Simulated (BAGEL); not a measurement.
# HF/def2-SVPD (density fitting with qzvpp-jkfit) run of GeHSBr (SMILES [SH][Ge][Br])

What is the vertical ionisation energy of GeHSBr at HF/def2-SVPD (density fitting with qzvpp-jkfit)? 

The calculation is run with BAGEL 1.2.2.

## 1. Starting point

GeHSBr has 4 atoms, charge 0, and is taken as a singlet. As SMILES, `[SH][Ge][Br]`. The coordinates come from a PBE0-D4/def2-TZVP relaxation.

Bond lengths: S1–Ge2 2.237 Å, Ge2–Br3 2.358 Å, S1–H4 1.344 Å. Angles: S1–Ge2–Br3 99.8°, Ge2–S1–H4 96.8°.

## 2. A single-point energy at HF/def2-SVPD (density fitting with qzvpp-jkfit)

The input, input.json:

```json
{ "bagel": [

{
  "title": "molecule",
  "basis": "def2-svpd.json",
  "df_basis": "qzvpp-jkfit",
  "angstrom": "true",
  "geometry": [
    { "atom": "S", "xyz": [      -0.495400,       1.211900,      -0.684400 ] },
    { "atom": "Ge", "xyz": [      -0.978400,      -0.944300,      -0.333500 ] },
    { "atom": "Br", "xyz": [       0.876000,      -1.561800,       0.985300 ] },
    { "atom": "H", "xyz": [       0.653300,       1.234000,       0.012300 ] }
  ]
},

{
  "title": "hf"
},

{
  "title": "print",
  "file": "orbitals.molden",
  "orbitals": "true"
}

]}
```

The basis set def2-SVPD is read from a file made from the Basis Set Exchange's data (not shown).

On the command line:

```console
$ BAGEL_NUM_THREADS=1 BAGEL input.json > input.out
```

Log:

```text
* using 1 threads per process

  ===============================================================
  ===============================================================

  *** Geometry ***

  { "atom" : "S", "xyz" : [     -0.936170,      2.290159,     -1.293329 ] },
  { "atom" : "Ge", "xyz" : [     -1.848908,     -1.784468,     -0.630224 ] },
  { "atom" : "Br", "xyz" : [      1.655400,     -2.951374,      1.861947 ] },
  { "atom" : "H", "xyz" : [      1.234558,      2.331922,      0.023244 ] },

  Number of auxiliary basis functions:      678

  Since a DF basis is specified, we compute 2- and 3-index integrals:
    o Being stored without compression. Storage requirement is 0.070 GB

  Number of basis functions:      114
  Number of electrons      :       84

    * METHOD: MOLECULE                             0.43

  *** RHF ***

  === Nuclear Repulsion ===
   475.4623652940

      * DIIS with orbital gradients will be used.

  === RHF iteration (def2-svpd.json) ===
      0      -5045.15796475          0.00889794           0.20
      1      -5045.24130307          0.00589506           0.20
      2      -5045.27031549          0.00102728           0.20
      3      -5045.27241630          0.00033039           0.20
      4      -5045.27266513          0.00012567           0.20
      5      -5045.27270050          0.00004714           0.20
      6      -5045.27270683          0.00001568           0.20
      7      -5045.27270746          0.00000487           0.20
      8      -5045.27270751          0.00000171           0.20
      9      -5045.27270752          0.00000066           0.20
     10      -5045.27270752          0.00000019           0.20
     11      -5045.27270752          0.00000008           0.20
     12      -5045.27270752          0.00000004           0.20
     13      -5045.27270752          0.00000001           0.20
     14      -5045.27270752          0.00000001           0.20
    * SCF iteration converged.

    * Permanent dipole moment:
           (    0.344205,    -0.001437,     0.210615) a.u.

    * METHOD: HF                                   3.38

    * METHOD: PRINT                                0.02

  ===============================================================
```

Run time: 4.2 s. Hardware: 1 thread of Arm Neoverse V2, shared host; peak memory 0.24 GiB.

## 3. The doublet cation, same level

input.json, as its differences from that of step 2:

```diff
@@ -16,3 +16,5 @@
 {
-  "title": "hf"
+  "title": "uhf",
+  "charge": 1,
+  "nopen": 1
 },
```

The basis set def2-SVPD is read from a file made from the Basis Set Exchange's data (not shown).

On the command line:

```console
$ BAGEL_NUM_THREADS=1 BAGEL input.json > input.out
```

Log:

```text
* using 1 threads per process

  ===============================================================
  ===============================================================

  *** Geometry ***

  { "atom" : "S", "xyz" : [     -0.936170,      2.290159,     -1.293329 ] },
  { "atom" : "Ge", "xyz" : [     -1.848908,     -1.784468,     -0.630224 ] },
  { "atom" : "Br", "xyz" : [      1.655400,     -2.951374,      1.861947 ] },
  { "atom" : "H", "xyz" : [      1.234558,      2.331922,      0.023244 ] },

  Number of auxiliary basis functions:      678

  Since a DF basis is specified, we compute 2- and 3-index integrals:
    o Being stored without compression. Storage requirement is 0.070 GB

  Number of basis functions:      114
  Number of electrons      :       84

    * METHOD: MOLECULE                             0.43

  *** Open-shell HF ***

  === Nuclear Repulsion ===
   475.4623652940

      * DIIS with orbital gradients will be used.

  === UHF iteration (def2-svpd.json) ===
      0      -5044.77218599          0.02184668           0.40
      1      -5044.87875670          0.01638286           0.40
      2      -5044.91723942          0.01088738           0.40
      3      -5044.94189012          0.00100661           0.40
      4      -5044.94293435          0.00047382           0.40
      5      -5044.94321550          0.00015338           0.40
      6      -5044.94326709          0.00007027           0.40
      7      -5044.94328110          0.00004312           0.40
      8      -5044.94328829          0.00003004           0.41
      9      -5044.94329233          0.00002254           0.40
     10      -5044.94329598          0.00001425           0.40
     11      -5044.94329759          0.00000740           0.40
     12      -5044.94329815          0.00000363           0.40
     13      -5044.94329828          0.00000204           0.41
     14      -5044.94329833          0.00000121           0.41
     15      -5044.94329835          0.00000067           0.42
     16      -5044.94329836          0.00000038           0.41
     17      -5044.94329836          0.00000029           0.40
     18      -5044.94329836          0.00000016           0.40
     19      -5044.94329836          0.00000010           0.40
     20      -5044.94329836          0.00000006           0.40
     21      -5044.94329836          0.00000003           0.40
     22      -5044.94329836          0.00000002           0.40
     23      -5044.94329836          0.00000001           0.40
     24      -5044.94329836          0.00000001           0.40
    * SCF iteration converged.

    * S^2 (UHF) is 0.7859

    * Permanent dipole moment:
           (    1.009959,    -0.274110,     0.699416) a.u.

    * METHOD: UHF                                 10.45

    * METHOD: PRINT                                0.02

  ===============================================================
```

It took 11 s on 1 thread of Arm Neoverse V2, shared host; peak memory 0.24 GiB.

## 4. Results

Level: HF/def2-SVPD (density fitting with qzvpp-jkfit).

```
                                          quantity           value
                      singlet GeHSBr: total energy  -5045.27271 Eh
                     singlet GeHSBr: dipole moment          1.03 D
                       singlet GeHSBr: HOMO energy        -9.84 eV
                       singlet GeHSBr: LUMO energy         0.12 eV
                     singlet GeHSBr: HOMO–LUMO gap         9.96 eV
                      doublet cation: total energy  -5044.94330 Eh
                              doublet cation: ⟨S²⟩           0.786
vertical ionisation energy (to the doublet cation)        8.964 eV
```

Removing an electron at fixed nuclei costs 8.96 eV (865 kJ/mol). −ε(HOMO) before ionisation, 9.84 eV, is 0.88 eV above this ionisation energy.
